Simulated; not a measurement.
# TiCl2: energy against volume, part 2 of 4

This session on TiCl2 sets out to follow energy and moments against volume.

DFT PBEsol, scalar-relativistic, plane waves, PAW. Earlier steps stand in the parts before.

### Step 5. V/V0 = 0.96, start: ferromagnetic

input.yaml

```yaml
crystal:
  lattice:
    - [5.8604492137, 0.0, 0.0]
    - [0.0, 5.8604492137, 0.0]
    - [0.0, 0.0, 3.4680613969]
  atoms:
    - { symbol: Ti, position: [0.0, 0.0, 0.0], spin: 1.0 }
    - { symbol: Ti, position: [0.5, 0.5, 0.5], spin: 1.0 }
    - { symbol: Cl, position: [0.2939519417, 0.2939519417, 0.0] }
    - { symbol: Cl, position: [0.7060480583, 0.7060480583, 0.0] }
    - { symbol: Cl, position: [0.7939519417, 0.2060480583, 0.5] }
    - { symbol: Cl, position: [0.2060480583, 0.7939519417, 0.5] }
basis:
  ecutwfc: 420
kpoints:
  mp_grid: { grid: [6, 6, 10] }
hamiltonian:
  xc: pbesol
scf:
  occupations: { method: gaussian, width: 0.1 }
  lower_state_search: "off"
output:
  forces: true
  stress: true
  eigenvalues: true
  populations: true
magnetization:
  spin_polarized: true
```

Command:

```console
> dft run input.yaml --threads 1 --pin off --max-ram 2560MiB --backend cpu --events-out ev --progress --plain --runs-dir out
```

Log:

```text
Warning: RAYON_NUM_THREADS=1 ignored (pool sized by the plan → 1); use --threads N
Engine: dft, aarch64-unknown-linux-gnu
Pseudopotentials: kind: paw
Pseudopotential: Ti, paw, valence charge 12, recommended cutoff 420 eV (normal), Ti.paw
Pseudopotential: Cl, paw, valence charge 7, recommended cutoff 420 eV (normal), Cl.paw
Functional definition: PBEsol
  exchange = pbesol_x
  correlation = pbesol_c
Crystal: 6 atoms, lattice volume = 119.110 Å³
Basis set: ecut = 420 eV, 2303 PW (Γ), exchange–correlation on 80×80×48 points (8 copies of the dense FFT grid, shifted against one another)
Bands: 33, of which v1, the nominal top of the filled ones, is band 26 counted from 1 (25 counted from 0)
Symmetry: 16 space group operations
Space group: P42/mnm (ITA 136), of the structure as read, at distance tolerance 4.9e-5 Å
Magnetic group: BNS 136.495 (UNI 1155), of the structure as read, at distance tolerance 4.9e-5 Å
k-points: 60 of 360
Non-local potential: Ti, projectors of the file, l = 0: 3, l = 1: 2, l = 2: 3, l = 3: 1
Non-local potential: Cl, projectors of the file, l = 0: 2, l = 1: 2, l = 2: 2
PAW form: soft (Blöchl's): semilocal exchange-correlation on the pseudo side does not see the compensation charge
PAW frozen core: Ti, regenerated for the run's functional, and the local potential with it (the file was generated under x = pbe(κ = 0.804, μ = 0.2195149727645171), c = pbe(β = 0.06672455060314922))
PAW frozen core: Cl, regenerated for the run's functional, and the local potential with it (the file was generated under x = pbe(κ = 0.804, μ = 0.2195149727645171), c = pbe(β = 0.06672455060314922))
PAW one-centre angular grid: Ti, 590 points (default); XC on 64 Gauss nodes
PAW one-centre angular grid: Cl, 110 points (default); XC on 64 Gauss nodes
Initial density: superposition of atomic densities (chi_scale 0.1, normalization cell, long waves kept (reshape's long-wave potential 0.00 eV rms))
Starting moments: Σ|m| = 2 μB on 2 of 6 sites
Initial wavefunctions: pseudopotential atomic-orbital guess
Functional: x = pbesol(κ = 0.804, μ = 0.12345679012345678), c = pbesol(β = 0.046)
SCF iter   1: F=—  HF=-9206.470470 eV  |F-HF|=—  |Δ(HF+E_count)|=         —  Δρ=9.40e-2 (↑9.40e-2 ↓6.74e-2)  dr2=5.26e1  dr2_m=3.26e-1  M=2.850 μB ∫|m|=2.976 μB  β_m=1.00  ethr=3.10e-3  ⟨swp⟩=6.5  Hψ=17241  notcnv=0
preconditioner: auto → Kerker (q_TF=auto, 2.376 Å⁻¹)  [metal: Δε(μ)=0.002 eV  Ē_g=6.378 eV  σ=0.100 eV  W_gap=0.01  n_scr=30 (ndim 8)  ℏωp=20.4 eV  f_vac=0.000  D(μ)=8.26/eV (n_scr^D=86)]
spin=Collinear: Kerker preconditioning applied to the charge; magnetization (m = ρ↑ − ρ↓) channel mixes plain (no charge-response kernel on spin).
SCF iter   2: F=—  HF=-9199.805689 eV  |F-HF|=—  |Δ(HF+E_count)|=    6.66e0  Δρ=2.27e-2 (↑2.27e-2 ↓1.48e-2)  dr2=2.99e0  dr2_m=6.25e-2  M=3.223 μB ∫|m|=3.278 μB  β_m=1.00  ethr=3.10e-3  ⟨swp⟩=3.0  Hψ=9641  notcnv=0  defer=120
SCF iter   3: F=—  HF=-9199.448527 eV  |F-HF|=—  |Δ(HF+E_count)|=   3.57e-1  Δρ=1.40e-2 (↑1.40e-2 ↓8.99e-3)  dr2=1.10e0  dr2_m=1.54e-2  M=3.449 μB ∫|m|=3.513 μB  β_m=1.00  ethr=3.10e-3  ⟨swp⟩=2.4  Hψ=5915  notcnv=0  defer=112
SCF iter   4: F=—  HF=-9199.254034 eV  |F-HF|=—  |Δ(HF+E_count)|=   1.94e-1  Δρ=1.11e-2 (↑1.11e-2 ↓5.52e-3)  dr2=3.45e-1  dr2_m=1.51e-2  M=3.431 μB ∫|m|=3.489 μB  β_m=0.30  ethr=2.12e-3  ⟨swp⟩=3.5  Hψ=7412  notcnv=0  defer=109
SCF iter   5: F=—  HF=-9199.198596 eV  |F-HF|=—  |Δ(HF+E_count)|=   5.54e-2  Δρ=4.05e-3 (↑4.05e-3 ↓3.04e-3)  dr2=6.08e-2  dr2_m=1.60e-3  M=3.508 μB ∫|m|=3.574 μB  β_m=1.00  ethr=6.64e-4  ⟨swp⟩=2.1  Hψ=5798  notcnv=0  defer=128
SCF iter   6: F=—  HF=-9199.210192 eV  |F-HF|=—  |Δ(HF+E_count)|=   1.16e-2  Δρ=4.60e-3 (↑4.60e-3 ↓1.83e-3)  dr2=4.74e-2  dr2_m=4.63e-3  M=3.609 μB ∫|m|=3.685 μB  β_m=1.00  ethr=1.17e-4  ⟨swp⟩=2.3  Hψ=7005  notcnv=0  defer=128
SCF iter   7: F=—  HF=-9199.210267 eV  |F-HF|=—  |Δ(HF+E_count)|=   7.56e-5  Δρ=8.31e-4 (↑8.31e-4 ↓7.79e-4)  dr2=2.10e-3  dr2_m=1.00e-4  M=3.637 μB ∫|m|=3.713 μB  β_m=1.00  ethr=9.11e-5  ⟨swp⟩=2.1  Hψ=8055  notcnv=0  defer=126
SCF iter   8: F=—  HF=-9199.215279 eV  |F-HF|=—  |Δ(HF+E_count)|=   5.01e-3  Δρ=8.44e-4 (↑6.79e-4 ↓8.44e-4)  dr2=2.82e-3  dr2_m=6.06e-5  M=3.659 μB ∫|m|=3.736 μB  β_m=1.00  ethr=4.03e-6  ⟨swp⟩=2.3  Hψ=6677  notcnv=0  defer=126
SCF iter   9: F=—  HF=-9199.216862 eV  |F-HF|=—  |Δ(HF+E_count)|=   1.58e-3  Δρ=8.37e-4 (↑8.37e-4 ↓5.43e-4)  dr2=3.41e-4  dr2_m=4.44e-4  M=3.691 μB ∫|m|=3.770 μB  β_m=1.00  ethr=4.03e-6  ⟨swp⟩=2.0  Hψ=6978  notcnv=0  defer=126
SCF iter  10: F=—  HF=-9199.217857 eV  |F-HF|=—  |Δ(HF+E_count)|=   9.95e-4  Δρ=3.39e-4 (↑3.39e-4 ↓2.79e-4)  dr2=6.54e-5  dr2_m=8.56e-5  M=3.711 μB ∫|m|=3.791 μB  β_m=1.00  ethr=6.55e-7  ⟨swp⟩=2.1  Hψ=5510  notcnv=0  defer=126
SCF iter  11: F=—  HF=-9199.218636 eV  |F-HF|=—  |Δ(HF+E_count)|=   7.79e-4  Δρ=2.14e-4 (↑1.81e-4 ↓2.14e-4)  dr2=1.28e-5  dr2_m=3.75e-5  M=3.725 μB ∫|m|=3.805 μB  β_m=0.30  ethr=1.26e-7  ⟨swp⟩=2.0  Hψ=7089  notcnv=0  defer=126
Mixer restart at iter 11: flushing history
spin-set hold released at iteration 11 (site moments contracting): the magnetisation degrees of freedom join the quasi-Newton model from the next iteration; the mixer history was flushed
SCF iter  12: F=—  HF=-9199.219157 eV  |F-HF|=—  |Δ(HF+E_count)|=   5.21e-4  Δρ=2.44e-4 (↑2.41e-4 ↓2.44e-4)  dr2=1.02e-5  dr2_m=6.00e-5  M=3.732 μB ∫|m|=3.812 μB  β_m=0.61  ethr=2.45e-8  ⟨swp⟩=2.5  Hψ=6321  notcnv=0  defer=126
SCF iter  13: F=—  HF=-9199.219840 eV  |F-HF|=—  |Δ(HF+E_count)|=   6.82e-4  Δρ=2.17e-4 (↑2.17e-4 ↓2.15e-4)  dr2=7.45e-6  dr2_m=4.82e-5  M=3.758 μB ∫|m|=3.839 μB  β_m=0.82  ethr=1.96e-8  ⟨swp⟩=2.8  Hψ=7471  notcnv=0  defer=126
SCF iter  14: F=—  HF=-9199.219907 eV  |F-HF|=—  |Δ(HF+E_count)|=   6.78e-5  Δρ=1.20e-4 (↑1.20e-4 ↓7.29e-5)  dr2=6.58e-6  dr2_m=9.28e-6  M=3.771 μB ∫|m|=3.853 μB  β_m=0.87  ethr=1.43e-8  ⟨swp⟩=2.2  Hψ=7061  notcnv=0  defer=126
SCF iter  15: F=—  HF=-9199.219919 eV  |F-HF|=—  |Δ(HF+E_count)|=   1.19e-5  Δρ=1.83e-5 (↑1.83e-5 ↓1.55e-5)  dr2=5.97e-7  dr2_m=1.63e-7  M=3.778 μB ∫|m|=3.860 μB  β_m=0.92  ethr=1.27e-8  ⟨swp⟩=2.2  Hψ=7120  notcnv=0  defer=126
iter 16 did not close the SCF: its close was put off for a magnetic moment that had not settled (scf_convergence_deferred on its scf_iter line)
SCF iter  16: F=-9199.219920 eV  HF=-9199.219920 eV  |F-HF|=3.68e-8  |Δ(HF+E_count)|=   5.02e-7  Δρ=6.05e-6 (↑6.05e-6 ↓4.34e-6)  dr2=3.18e-8  dr2_m=2.18e-8  M=3.779 μB ∫|m|=3.862 μB  β_m=0.96  ethr=1.92e-10  ⟨swp⟩=6.8  Hψ=18201  notcnv=0
SCF iter  17: F=-9199.219920 eV  HF=-9199.219920 eV  |F-HF|=1.16e-9  |Δ(HF+E_count)|=   7.11e-8  Δρ=8.79e-7 (↑8.79e-7 ↓7.42e-7)  dr2=3.36e-9  dr2_m=1.58e-10  M=3.780 μB ∫|m|=3.862 μB  ethr=6.12e-11  ⟨swp⟩=2.0  Hψ=12661  notcnv=0
the search or the solves at the SCF's close seem to have found levels that the self-consistency loop had missed (the run counts 1). By its estimate they hold under 1e-12 electrons; where the run keeps them, the occupations were computed again with them
SCF 1 converged in 17 iterations: F = -9199.219920 eV  dr2 = 3.36e-9
SCF converged after 17 iterations
Magnetization: 3.7801 μB (27.8900 up, 24.1100 down)
Absolute magnetization: 3.8614 μB (∫|ρ↑−ρ↓|, with the PAW one-centre terms)
Spin contamination: 0.0132 ħ² per cell (⟨S²⟩ above its minimum at these occupations)
Per-site moments (μB) at R_I (Å): [(1.3198947554593161, 1.0039219596131042), (1.3198947554593168, 1.0039219596131044), (0.016617566114235306, 1.0039219596131044), (0.016617566114235264, 1.0039219596131044), (0.016617566114235323, 1.0039219596131042), (0.01661756611423526, 1.0039219596131042)]
Free energy (F): -9199.219920 eV
Harris-Foulkes:  -9199.219920 eV  (|F-HF|=1.16e-9)
Internal energy: -9199.198888 eV  (E = F + TS)
E sigma→0 (E₀):  -9199.209404 eV
Entropy (-TS):   -0.021032 eV (-3.505 meV/atom)
Fermi energy:    8.972975 eV
--- Per-component energies (eV) ---
  E_band       = -452.283039
  E_kinetic    = 1196.454190
  E_local      = -3260.262998  (includes V_loc(G=0)·N_el)
  E_nonlocal   = 141.986764
  E_hartree    = 1267.993052
  E_xc         = -618.460721
  E_vxc        = -730.324780  (∫ρ·V_xc dr)
  E_paw        = -4616.678038  (= ΣΔE_a)
  E_vpaw       = -336.122239  (= ΣTr[D̂ρ^β])
  E_aug_tail   = 0.000606  (compensation charges beyond the density's cutoff)
  E_ewald      = -3310.824239
  E_core_change = 0.592497  (= ΣΔE_core)
  E_smearing   = -0.021032  (= −TS)
  E_closure    = -0.000000  (closes the sum)
  Σ components = -9199.219920   (vs F -9199.219920, Δ=0.00e0)
--- Forces (eV/Å), atoms counted from 1 ---
  atom   1  Ti     0.00000000    -0.00000000     0.00000000
  atom   2  Ti     0.00000000     0.00000000     0.00000000
  atom   3  Cl    -0.06890021    -0.06890021     0.00000000
  atom   4  Cl     0.06890021     0.06890021     0.00000000
  atom   5  Cl    -0.06890021     0.06890021     0.00000000
  atom   6  Cl     0.06890021    -0.06890021     0.00000000
  max |Σ_I F_I| component: 5.55e-17 eV/Å
--- Stress (GPa, compression-positive) ---
        2.648748       0.000000       0.000000
        0.000000       2.648748       0.000000
        0.000000       0.000000       2.273931
  P = ⅓ Tr σ = 2.5238 GPa (25.238 kbar)
--- Band table (eV; the first three rows and the last of 120) ---
  k-point 0 ↑: bands = ["-48.8708", "-48.8701", "-25.3758", "-25.3758", "-25.3335", "-25.3335", "-25.2453", "-25.2427", "-9.4063", "-8.4156", "-8.4156", "-8.3617", "0.2494", "1.6080", "1.9734", "2.3975", "2.3975", "3.2056", "3.2056", "3.5486", "4.6624", "4.6624", "4.7116", "5.1222", "7.5028", "7.6913", "8.3355", "8.5457", "8.5457", "9.7029", "9.9252", "10.8975", "10.8975"]
  k-point 1 ↑: bands = ["-48.8703", "-48.8695", "-25.3738", "-25.3738", "-25.3329", "-25.3329", "-25.2542", "-25.2517", "-9.3472", "-8.4086", "-8.4086", "-8.3432", "0.3413", "1.6915", "2.0060", "2.3405", "2.3405", "3.1978", "3.1978", "3.2586", "4.3514", "4.5615", "4.5615", "5.0727", "7.7225", "7.8602", "8.3030", "8.5543", "8.5543", "9.7930", "9.8724", "10.7802", "10.7802"]
  k-point 2 ↑: bands = ["-48.8689", "-48.8682", "-25.3687", "-25.3687", "-25.3315", "-25.3315", "-25.2774", "-25.2754", "-9.1813", "-8.3903", "-8.3903", "-8.3023", "0.6014", "1.9374", "2.0780", "2.2168", "2.2168", "2.6389", "3.1618", "3.1618", "3.5591", "4.2836", "4.2836", "4.8966", "8.1878", "8.2507", "8.2530", "8.6253", "8.6253", "9.7133", "9.9886", "10.6820", "10.6820"]
  k-point 59 ↓: bands = ["-47.4844", "-47.4844", "-24.0865", "-24.0865", "-23.8982", "-23.8982", "-23.8858", "-23.8858", "-8.3460", "-8.3460", "-8.3389", "-8.3389", "1.1725", "1.1725", "1.6665", "1.6665", "2.9221", "2.9221", "2.9395", "2.9395", "4.1521", "4.1521", "4.4998", "4.4998", "9.7686", "9.7686", "9.9445", "9.9445", "11.0046", "11.0046", "11.4130", "11.4130", "11.8469"]
--- Löwdin populations: 6 sites ---
  site symbol       q [e]    m [muB]
     0     Ti     11.3428     1.8395
     1     Ti     11.3428     1.8395
     2     Cl      7.2556    -0.0127
     3     Cl      7.2556    -0.0127
     4     Cl      7.2556    -0.0127
     5     Cl      7.2556    -0.0127
  spilling = 0.005613 (of n_electrons = 52.000000)
```

It took 47 s on 1 thread of Arm Neoverse V2, shared host; peak memory 0.57 GiB.

Read-out: -1533.2016 eV/atom at zero smearing, pressure 2.52 GPa, largest force 0.097 eV/Å and no gap on the mesh. Site moments in spheres: Ti +1.32 (×2) μB; cell moment 3.78 μB.

(Part 2 of 4 ends here.)
